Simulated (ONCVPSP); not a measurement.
# Cf: variants of one ONCV potential

Aim: generate and test one potential in full, then change one design choice at a time and see what happens to hardness, ghosts and transferability.

The numbers are computed with ONCVPSP 4.0.1 (PBE, fully relativistic, spin-unpolarised reference atom).

2 further runs of the same task are left out: 1 that didn't finish, 1 set aside as unsound or not needed.

## 1. The design

Typed settings, in words:

```json
{"element": "californium (Cf, Z = 98)", "type": "optimised norm-conserving Vanderbilt (ONCV)", "frozen core": "[Xe] 4f14 5d10", "valence charge": "20", "reference configuration": "5f10 6s2 6p6 7s1.75 7p0.25", "partial waves": "6s+7s: rc 2.40 bohr, ncon 3, nbas 6, qcut 4.1 1/bohr, 2 projectors; 6p+7p: rc 2.70 bohr, ncon 5, nbas 9, qcut 4.1 1/bohr, 2 projectors; d scattering state at 0.07 Ha: rc 2.40 bohr, ncon 4, nbas 7, qcut 4 1/bohr, 2 projectors, debl 0.7 Ha; 5f: rc 1.55 bohr, ncon 3, nbas 8, qcut 11.3 1/bohr, 2 projectors, debl 1.8 Ha", "local potential": "polynomial inside 1.10 bohr (lpopt 2, dvloc0 0 Ha)", "core correction": "Teter function, fcfact 2.25, rcfact 1.75"}
```

The nodes and maxima of the atom's own shells, from an earlier all-electron run, set the scale for the radii.

All-electron outer shells of the reference configuration (PBE, scalar-relativistic, ld1.x):

```
shell  level (eV)  outermost node (bohr)  outermost maximum (bohr)
   5d     -126.91                   0.39                      0.71
   6s      -56.79                   0.69                      1.18
   6p      -24.63                   0.79                      1.44
   5f       -4.54                   0.38                      0.87
   7s       -4.27                   1.56                      3.25
   7p       -1.10                   2.05                      5.03
   6d       -1.09                   0.95                      2.40
```

## 2. The first potential

The input, Cf.dat:

```
# ATOM AND REFERENCE CONFIGURATION
# atsym  z   nc   nv     iexc    psfile
  Cf 98.00   13    5        4      upf
#
#   n    l    f
    1    0    2.00
    2    0    2.00
    2    1    6.00
    3    0    2.00
    3    1    6.00
    3    2   10.00
    4    0    2.00
    4    1    6.00
    4    2   10.00
    4    3   14.00
    5    0    2.00
    5    1    6.00
    5    2   10.00
    5    3   10.00
    6    0    2.00
    6    1    6.00
    7    0    1.75
    7    1    0.25
#
# PSEUDOPOTENTIAL AND OPTIMIZATION
# lmax
    3
#
#   l,   rc,      ep,       ncon, nbas, qcut
    0    2.40    0.00    3    6    4.10
    1    2.70    0.00    5    9    4.10
    2    2.40    0.07    4    7    4.00
    3    1.55    0.00    3    8   11.30
#
# LOCAL POTENTIAL
# lloc, lpopt,  rc(5),   dvloc0
    4    2    1.10    0.00
#
# VANDERBILT-KLEINMAN-BYLANDER PROJECTORs
# l, nproj, debl
    0    2    3.80
    1    2    3.00
    2    2    0.70
    3    2    1.80
#
# MODEL CORE CHARGE
# icmod, fcfact, rcfact
    3    2.25    1.75
#
# LOG DERIVATIVE ANALYSIS
# epsh1, epsh2, depsh
   -4.00    5.00    0.02
#
# OUTPUT GRID
# rlmax, drl
    6.00    0.01
#
# TEST CONFIGURATIONS
# ncnf
    4
# nvcnf
#   n    l    f
    5
    5    3   10.00
    6    0    2.00
    6    1    6.00
    7    0    2.00
    7    1    0.00
#
    5
    5    3   10.00
    6    0    2.00
    6    1    6.00
    7    0    1.00
    7    1    0.00
#
    5
    5    3   10.00
    6    0    2.00
    6    1    6.00
    7    0    0.00
    7    1    0.00
#
    5
    5    3    8.00
    6    0    2.00
    6    1    6.00
    7    0    0.00
    7    1    0.00
#
```

On the command line:

```sh
$ oncvpspr.x < Cf.dat > Cf.out
```

The output, Cf.out (without the consistency checks and plot data):

```text
ONCVPSP  (Optimized Norm-Conservinng Vanderbilt PSeudopotential)
relativistic version 4.0.1

#   n    l    f        energy (Ha)
    1    0    2.00    -4.9778477D+03
    2    0    2.00    -9.5260139D+02
    2    1    6.00    -7.2608713D+02    -9.1987925D+02
    3    0    2.00    -2.4519188D+02
    3    1    6.00    -1.8501350D+02    -2.3041339D+02
    3    2   10.00    -1.5356635D+02    -1.6240737D+02
    4    0    2.00    -6.4698924D+01
    4    1    6.00    -4.5726277D+01    -5.7936127D+01
    4    2   10.00    -3.3027933D+01    -3.5215326D+01
    4    3   14.00    -1.8581525D+01    -1.9180968D+01
    5    0    2.00    -1.4729060D+01
    5    1    6.00    -8.8857804D+00    -1.1986766D+01
    5    2   10.00    -4.4558556D+00    -4.9158573D+00
    5    3   10.00    -1.3575509D-01    -1.9504185D-01
    6    0    2.00    -2.0742644D+00
    6    1    6.00    -7.9729999D-01    -1.2718569D+00
    7    0    1.75    -1.5731323D-01
    7    1    0.25    -3.5790987D-02    -5.6708115D-02

Reference configufation results
  iterations    39
  all-electron total energy (Ha)   -3.31091422D+04

Begin loop to  construct optimized pseudo wave functions
and semi-local pseudopoentials for all angular momenta

Calculating optimized projector #   1

 for l=   0

    Fraction of norm inside rc  0.984795
    Optimizing pswf for qcut=   4.10 a_B^-1,  ecut=   8.42 Ha
    Residual kinetic energy error=  1.40D-05 Ha

    Energy error per electron        Cutoff
         Ha          eV             Ha
         0.01000     0.27211        3.17
         0.00100     0.02721        4.16
         0.00010     0.00272        5.53
         0.00001     0.00027       12.18

Calculating optimized projector #   2

 for l=   0

    Fraction of norm inside rc  0.109141
    Optimizing pswf for qcut=   4.10 a_B^-1,  ecut=   8.42 Ha
    Residual kinetic energy error=  7.34D-05 Ha

    Energy error per electron        Cutoff
         Ha          eV             Ha
         0.01000     0.27211        2.46
         0.00100     0.02721        4.00
         0.00010     0.00272        8.10
         0.00001     0.00027       21.52

Calculating optimized projector #   1

 for l=   1

    Fraction of norm inside rc  0.930211
    Optimizing pswf for qcut=   4.10 a_B^-1,  ecut=   8.42 Ha
    Residual kinetic energy error=  2.70D-05 Ha

    Energy error per electron        Cutoff
         Ha          eV             Ha
         0.01000     0.27211        4.16
         0.00100     0.02721        5.39
         0.00010     0.00272        6.82
         0.00001     0.00027       28.11

Calculating optimized projector #   2

 for l=   1

    Fraction of norm inside rc  0.024693
    Optimizing pswf for qcut=   4.10 a_B^-1,  ecut=   8.42 Ha
    Residual kinetic energy error=  8.99D-06 Ha

    Energy error per electron        Cutoff
         Ha          eV             Ha
         0.01000     0.27211        2.36
         0.00100     0.02721        3.91
         0.00010     0.00272        5.20
         0.00001     0.00027        8.11

Calculating optimized projector #   1

 for l=   1

    Fraction of norm inside rc  0.980926
    Optimizing pswf for qcut=   4.10 a_B^-1,  ecut=   8.42 Ha
    Residual kinetic energy error=  1.77D-04 Ha

    Energy error per electron        Cutoff
         Ha          eV             Ha
         0.01000     0.27211        5.84
         0.00100     0.02721        7.31
         0.00010     0.00272       10.03
         0.00001     0.00027       29.47

Calculating optimized projector #   2

 for l=   1

    Fraction of norm inside rc  0.054117
    Optimizing pswf for qcut=   4.10 a_B^-1,  ecut=   8.42 Ha
    Residual kinetic energy error=  1.47D-05 Ha

    Energy error per electron        Cutoff
         Ha          eV             Ha
         0.01000     0.27211        3.81
         0.00100     0.02721        5.80
         0.00010     0.00272        7.25
         0.00001     0.00027        9.46

WARNING wellstate: moderately localized bound state found for n= 6 l=  2
WARNING scattering state with energy  0.05000000
WARNING will be used for the first projector

   Wellstate for l =  2  n =  6 kap= -3
     eigenvalue =   0.0500
     asymptotic potential =   0.5500
     half-point radius =  4.0157

   Wellstate for l =  2  n =  7 kap= -3
     eigenvalue =   0.7500
     asymptotic potential =   1.2500
     half-point radius =  4.6228

Calculating optimized projector #   1

 for l=   2

    Fraction of norm inside rc  0.481741
    Optimizing pswf for qcut=   4.00 a_B^-1,  ecut=   8.00 Ha
    Residual kinetic energy error=  2.68D-05 Ha

    Energy error per electron        Cutoff
         Ha          eV             Ha
         0.01000     0.27211        4.30
         0.00100     0.02721        5.89
         0.00010     0.00272        7.23
         0.00001     0.00027       15.72

Calculating optimized projector #   2

 for l=   2

    Fraction of norm inside rc  0.251874
    Optimizing pswf for qcut=   4.00 a_B^-1,  ecut=   8.00 Ha
    Residual kinetic energy error=  6.51D-05 Ha

    Energy error per electron        Cutoff
         Ha          eV             Ha
         0.01000     0.27211        4.66
         0.00100     0.02721        6.32
         0.00010     0.00272        7.72
         0.00001     0.00027       16.36

   Wellstate for l =  2  n =  6 kap=  2
     eigenvalue =   0.0700

   Wellstate for l =  2  n =  7 kap=  2
     eigenvalue =   0.7190

Calculating optimized projector #   1

 for l=   2

    Fraction of norm inside rc  0.525880
    Optimizing pswf for qcut=   4.00 a_B^-1,  ecut=   8.00 Ha
    Residual kinetic energy error=  6.88D-05 Ha

    Energy error per electron        Cutoff
         Ha          eV             Ha
         0.01000     0.27211        4.78
         0.00100     0.02721        6.45
         0.00010     0.00272        7.77
         0.00001     0.00027       11.53

Calculating optimized projector #   2

 for l=   2

    Fraction of norm inside rc  0.246111
    Optimizing pswf for qcut=   4.00 a_B^-1,  ecut=   8.00 Ha
    Residual kinetic energy error=  1.59D-04 Ha

    Energy error per electron        Cutoff
         Ha          eV             Ha
         0.01000     0.27211        5.09
         0.00100     0.02721        6.80
         0.00010     0.00272        8.81
         0.00001     0.00027       16.36

   Wellstate for l =  3  n =  6 kap= -4
     eigenvalue =   1.6642
     asymptotic potential =   2.1642
     half-point radius =  2.6809

Calculating optimized projector #   1

 for l=   3

    Fraction of norm inside rc  0.775759
    Optimizing pswf for qcut=  11.30 a_B^-1,  ecut=  63.90 Ha
    Residual kinetic energy error=  1.15D-06 Ha

    Energy error per electron        Cutoff
         Ha          eV             Ha
         0.01000     0.27211       41.62
         0.00100     0.02721       48.78
         0.00010     0.00272       54.46
         0.00001     0.00027       58.95

Calculating optimized projector #   2

 for l=   3

    Fraction of norm inside rc  0.148232
    Optimizing pswf for qcut=  11.30 a_B^-1,  ecut=  63.90 Ha
    Residual kinetic energy error=  1.40D-06 Ha

    Energy error per electron        Cutoff
         Ha          eV             Ha
[... 154 lines left out ...]
   1   1   2.7145224   2.7969412  -1.2718569   0.0000007   1.0001411   1.0001334
   1  -2   2.7145224   2.7969412  -0.0357910   0.0000003   1.0000156   1.0000133
   1   1   2.7145224   2.7969412  -0.0567081   0.0000011   1.0000213   1.0000182

   2  -3   2.4084289   2.4815540   0.0500000   0.0000012   1.0000820   1.0000820
   2   2   2.4084289   2.4815540   0.0190279   0.0000019   1.0000838   1.0000838
   2  -3   2.4084289   2.4815540   0.7500000   0.0000009   1.0001677   1.0001677
   2   2   2.4084289   2.4815540   0.7228638   0.0000008   1.0001736   1.0001736

   3  -4   1.5562567   1.6035080  -0.1357551  -0.0000286   1.0002060   1.0002073
   3   3   1.5562567   1.6035080  -0.1950419  -0.0000122   1.0002368   1.0001692
   3  -4   1.5562567   1.6035080   1.6642449   0.0000112   1.0004982   1.0004982
   3   3   1.5562567   1.6035080   1.6427305   0.0000208   1.0004927   1.0004927

Diagnostic tests using Vanderbilt-Kleinman-Bylander pseudopotentials
  relativistic with scalar and spin-orbit non-local projectors

   l  kap   rcore       rmatch      e in        delta e    norm test   slope test

   0  -1   2.4084289   2.4815540  -2.0742644   0.0000066   1.0001951   1.0001819
   0  -1   2.4084289   2.4815540  -0.1573132   0.0000065   1.0000622   0.9999805

   1  -2   2.7145224   2.7969412  -0.7973000  -0.0000028   1.0001135   1.0001122
   1   1   2.7145224   2.7969412  -1.2718569  -0.0000186   1.0002093   1.0001920
   1  -2   2.7145224   2.7969412  -0.0357910  -0.0000019   0.9999033   1.0000084
   1   1   2.7145224   2.7969412  -0.0567081  -0.0000068   0.9998740   1.0000822

   2  -3   2.4084289   2.4815540   0.0500000  -0.0005720   1.0000650   1.0000650
   2   2   2.4084289   2.4815540   0.0190279  -0.0005570   1.0000512   1.0000512
   2  -3   2.4084289   2.4815540   0.7500000  -0.0004668   1.0000249   1.0000249
   2   2   2.4084289   2.4815540   0.7228638  -0.0004179   1.0000016   1.0000016

   3  -4   1.5562567   1.6035080  -0.1357551  -0.0000271   1.0002061   1.0002093
   3   3   1.5562567   1.6035080  -0.1950419  -0.0000106   1.0002368   1.0001710
   3  -4   1.5562567   1.6035080   1.6642449   0.0000115   1.0004985   1.0004985
   3   3   1.5562567   1.6035080   1.6427305   0.0000210   1.0004930   1.0004930

Ghost test for J = L + 1/2

 Testing for bound ghosts
   n   l    E NL Schr. Eq   E Basis Diag.   E Cutoff

   1   0       -2.074258       -2.073984     22.40
   2   0       -0.157307       -0.144056     22.40

   2   1       -0.797300       -0.797295     54.04
   3   1       -0.035791        0.008415     54.04

   3   2       -0.035149       -0.019058     44.39

   4   3       -0.135784       -0.133624    160.67

 Testing for highly-localized positive-energy ghosts
       l    <radius>/rc     E Basis Diag.   E Cutoff

       0        0.701618        0.323531     22.40  WARNING - GHOST(+)

       1        0.778483        2.427156     54.04  WARNING - GHOST(+)

Ghost test for J = L - 1/2

 Testing for bound ghosts
   n   l    E NL Schr. Eq   E Basis Diag.   E Cutoff

   1   0       -2.074258       -2.073984     22.40
   2   0       -0.157307       -0.144056     22.40

   2   1       -1.271856       -1.271846     54.04
   3   1       -0.056707       -0.032346     54.04

   3   2       -0.050472       -0.039389     44.39

   4   3       -0.195054       -0.193628    160.67

 Testing for highly-localized positive-energy ghosts
       l    <radius>/rc     E Basis Diag.   E Cutoff

       0        0.701618        0.323531     22.40  WARNING - GHOST(+)

Test configuration 0

   n   l kap    f        eae           eps        diff
   1   0  -1  2.0000-4977.84770059
   2   0  -1  2.0000 -952.60139039
   2   1  -2  4.0000 -726.08713321
   2   1   1  2.0000 -919.87924852
   3   0  -1  2.0000 -245.19187697
   3   1  -2  4.0000 -185.01350092
   3   1   1  2.0000 -230.41339062
   3   2  -3  6.0000 -153.56634502
   3   2   2  4.0000 -162.40736557
   4   0  -1  2.0000  -64.69892364
   4   1  -2  4.0000  -45.72627733
   4   1   1  2.0000  -57.93612726
   4   2  -3  6.0000  -33.02793339
   4   2   2  4.0000  -35.21532640
   4   3  -4  8.0000  -18.58152490
   4   3   3  6.0000  -19.18096804
   5   0  -1  2.0000  -14.72905966
   5   1  -2  4.0000   -8.88578041
   5   1   1  2.0000  -11.98676555
   5   2  -3  6.0000   -4.45585558
   5   2   2  4.0000   -4.91585732
   5   3  -4  5.7143   -0.13575509   -0.13578374   -2.86E-05
   5   3   3  4.2857   -0.19504185   -0.19505400   -1.22E-05
   6   0  -1  2.0000   -2.07426435   -2.07425775    6.60E-06
   6   1  -2  4.0000   -0.79729999   -0.79730013   -1.34E-07
   6   1   1  2.0000   -1.27185687   -1.27185614    7.32E-07
   7   0  -1  1.7500   -0.15731323   -0.15730671    6.52E-06
   7   1  -2  0.1667   -0.03579099   -0.03579072    2.68E-07
   7   1   1  0.0833   -0.05670812   -0.05670698    1.13E-06

    Total energies and differences
      AE_ref= -3.31091422E+04  AE_tst= -3.31091422E+04  dif=  0.00E+00
      PS_ref= -1.28639653E+02  PS_tst= -1.28639653E+02  dif= -2.90E-12
      PSP excitation error=  2.90E-12

Test configuration 1

   n   l kap    f        eae           eps        diff
   1   0  -1  2.0000-4977.83089978
   2   0  -1  2.0000 -952.58478813
   2   1  -2  4.0000 -726.07054220
   2   1   1  2.0000 -919.86261985
   3   0  -1  2.0000 -245.17541330
   3   1  -2  4.0000 -184.99704088
   3   1   1  2.0000 -230.39691947
   3   2  -3  6.0000 -153.54988162
   3   2   2  4.0000 -162.39089718
   4   0  -1  2.0000  -64.68243379
   4   1  -2  4.0000  -45.70978328
   4   1   1  2.0000  -57.91963772
   4   2  -3  6.0000  -33.01144132
   4   2   2  4.0000  -35.19883490
   4   3  -4  8.0000  -18.56504753
   4   3   3  6.0000  -19.16449160
   5   0  -1  2.0000  -14.71253972
   5   1  -2  4.0000   -8.86921248
   5   1   1  2.0000  -11.97023675
   5   2  -3  6.0000   -4.43922247
   5   2   2  4.0000   -4.89924411
   5   3  -4  5.7143   -0.11899414   -0.11900846   -1.43E-05
   5   3   3  4.2857   -0.17824631   -0.17823467    1.16E-05
   6   0  -1  2.0000   -2.05712348   -2.05718694   -6.35E-05
   6   1  -2  4.0000   -0.78030636   -0.78043065   -1.24E-04
   6   1   1  2.0000   -1.25467667   -1.25478074   -1.04E-04
   7   0  -1  2.0000   -0.14664211   -0.14663056    1.15E-05
   7   1  -2  0.0000   -0.02780269   -0.02780269    0.00E+00
   7   1   1  0.0000   -0.04807154   -0.04807154    0.00E+00

    Total energies and differences
      AE_ref= -3.31091422E+04  AE_tst= -3.31091705E+04  dif= -2.83E-02
      PS_ref= -1.28639653E+02  PS_tst= -1.28667936E+02  dif= -2.83E-02
      PSP excitation error= -1.01E-05

Test configuration 2

   n   l kap    f        eae           eps        diff
   1   0  -1  2.0000-4978.07393384
   2   0  -1  2.0000 -952.82657503
   2   1  -2  4.0000 -726.31227765
   2   1   1  2.0000 -920.10461707
   3   0  -1  2.0000 -245.41625072
   3   1  -2  4.0000 -185.23785394
   3   1   1  2.0000 -230.63781348
   3   2  -3  6.0000 -153.79071767
   3   2   2  4.0000 -162.63176893
   4   0  -1  2.0000  -64.92336720
   4   1  -2  4.0000  -45.95073790
   4   1   1  2.0000  -58.16057233
   4   2  -3  6.0000  -33.25238224
   4   2   2  4.0000  -35.43977493
   4   3  -4  8.0000  -18.80589652
   4   3   3  6.0000  -19.40533623
   5   0  -1  2.0000  -14.95357618
   5   1  -2  4.0000   -9.11053578
   5   1   1  2.0000  -12.21132763
   5   2  -3  6.0000   -4.68092265
   5   2   2  4.0000   -5.14083151
   5   3  -4  5.7143   -0.36126460   -0.36144116   -1.77E-04
   5   3   3  4.2857   -0.42072673   -0.42092026   -1.94E-04
   6   0  -1  2.0000   -2.30136677   -2.30103538    3.31E-04
   6   1  -2  4.0000   -1.02375895   -1.02341119    3.48E-04
   6   1   1  2.0000   -1.49909815   -1.49881759    2.81E-04
   7   0  -1  1.0000   -0.34419869   -0.34423078   -3.21E-05
   7   1  -2  0.0000   -0.17975633   -0.17975633    0.00E+00
   7   1   1  0.0000   -0.21801380   -0.21801380    0.00E+00

    Total energies and differences
      AE_ref= -3.31091422E+04  AE_tst= -3.31089273E+04  dif=  2.15E-01
      PS_ref= -1.28639653E+02  PS_tst= -1.28424804E+02  dif=  2.15E-01
      PSP excitation error=  1.78E-05

Test configuration 3

psatom_r: WARNING lschvkbb convergence error n,l,kap,iter=   3   1  -2

ea(ii),et,emin,emax -3.873592E-02 -4.260951E-02 -4.260951E-02 -4.260951E-02
run_config_r: WARNING for fully non-local PS atom,
 WARNING no output for configuration 4

Test configuration 4

psatom_r: WARNING lschvkbb convergence error n,l,kap,iter=   4   3  -4

ea(ii),et,emin,emax -1.357837E-01 -1.493621E-01 -1.493621E-01 -1.493621E-01

psatom_r: WARNING lschvkbb convergence error n,l,kap,iter=   3   1  -2

ea(ii),et,emin,emax -3.579072E-02 -3.936979E-02 -3.936979E-02 -3.936979E-02
run_config_r: WARNING for fully non-local PS atom,
 WARNING no output for configuration 5
```

Run time: 12 s. Hardware: 1 thread, shared host.

The projector energies used in the d channel were 0.050, 0.750 Ha (j = l + 1/2); the program set a typed value aside.

Densities times 4π (e/bohr³); a dash where the program caps the true core:

```
r (bohr)  pseudo valence  true core  model core
   0.135           4.272          –       37.66
   0.405           7.958          –       31.81
   0.675           19.72      82.24       22.57
   0.945           17.11      17.35       13.28
   1.215           8.766      2.755       6.342
   1.485           4.492     0.4126       2.362
   1.755           2.312    0.06208      0.6374
   2.025            1.16   0.009515      0.1056
   2.295           0.587   0.001489    0.005996
   2.565          0.3151   0.000238   0.0002452
   2.835          0.1848  3.869e-05   0.0007367
   3.105          0.1182  6.374e-06   0.0001332
   3.375         0.08108   1.06e-06   5.014e-06
```

## 3. Transferability, from the output's test configurations

2 tests gave no usable energy difference (5f10 6s2 6p6 7s0 7p0; 5f8 6s2 6p6 7s0 7p0).

Energies count from the reference configuration 5f10 6s2 6p6 7s1.75 7p0.25; the error is all-electron less pseudo.

| valence configuration | charge | ΔE all-electron (eV) | error AE − PS (meV) |
| --- | --- | --- | --- |
| 5f10 6s2 6p6 7s2 7p0 | 0 | -0.770 | -0.3 |
| 5f10 6s2 6p6 7s1 7p0 | +1 | 5.847 | +0.5 |

## 4. Scattering by logarithmic derivatives

Taken from the files of the generation run. The phase is arctan(r·R′/R) of the radial function R, unwrapped, with energies in Ha. A pole is an energy at which the radial function vanishes at the test radius. The pseudo phase is shifted by a multiple of π to meet the all-electron one at the reference energy. Levels narrower than the energy grid can be missing from the poles. The last column is the largest difference on the grid between −0.5 and +0.5 Ha.

| channel | radius (bohr) | reference (Ha) | poles AE | poles PS | window around the reference with phases within 0.05 rad (Ha) | largest difference near zero (rad) |
| --- | --- | --- | --- | --- | --- | --- |
| s | 2.44 | -0.16 | -1.99, 2.53 | -1.99, 2.59 | below 0.2 | 0.205 |
| p3/2 | 2.75 | -0.04 | -0.61, 2.82 | -0.61, 2.31, 3.26 | below 2.3 | 0.000 |
| p1/2 | 2.75 | -0.06 | -1.20, 2.15 | -1.20, 2.10, 4.41 | below 3.0 | 0.001 |
| d5/2 | 2.44 | 0.05 | 1.09 | 1.09, 4.62 | below 2.6 | 0.000 |
| d3/2 | 2.44 | 0.05 | 0.96 | 0.96, 4.80 | below 2.5 | 0.000 |
| f7/2 | 1.57 | -0.14 | 0.65 | 0.65 | the whole range | 0.000 |
| f5/2 | 1.57 | -0.20 | 0.54 | 0.54 | the whole range | 0.000 |

Phases (rad) along the scan:

```
E (Ha)    s AE    s PS  f5/2 AE  f5/2 PS
 -3.98   1.372   1.372    1.282    1.282
 -3.50   1.347   1.347    1.255    1.255
 -3.02   1.305   1.305    1.219    1.219
 -2.54   1.192   1.192    1.167    1.167
 -2.06  -1.427  -1.427    1.085    1.085
 -1.58  -1.787  -1.787    0.930    0.930
 -1.10  -1.912  -1.913    0.542    0.542
 -0.62  -2.110  -2.111   -0.498   -0.498
 -0.14  -2.674  -2.674   -1.243   -1.243
  0.34  -3.866  -3.660   -1.507   -1.507
  0.82  -4.364  -4.348   -1.644   -1.644
  1.30  -4.538  -4.529   -1.746   -1.746
  1.78  -4.627  -4.620   -1.845   -1.845
  2.26  -4.686  -4.679   -1.969   -1.969
  2.74  -4.732  -4.727   -2.157   -2.156
  3.22  -4.778  -4.773   -2.500   -2.498
  3.70  -4.831  -4.830   -3.123   -3.117
  4.18  -4.912  -4.924   -3.770   -3.762
  4.66  -5.083  -5.186   -4.132   -4.125
```

[end of part 1 of 3]
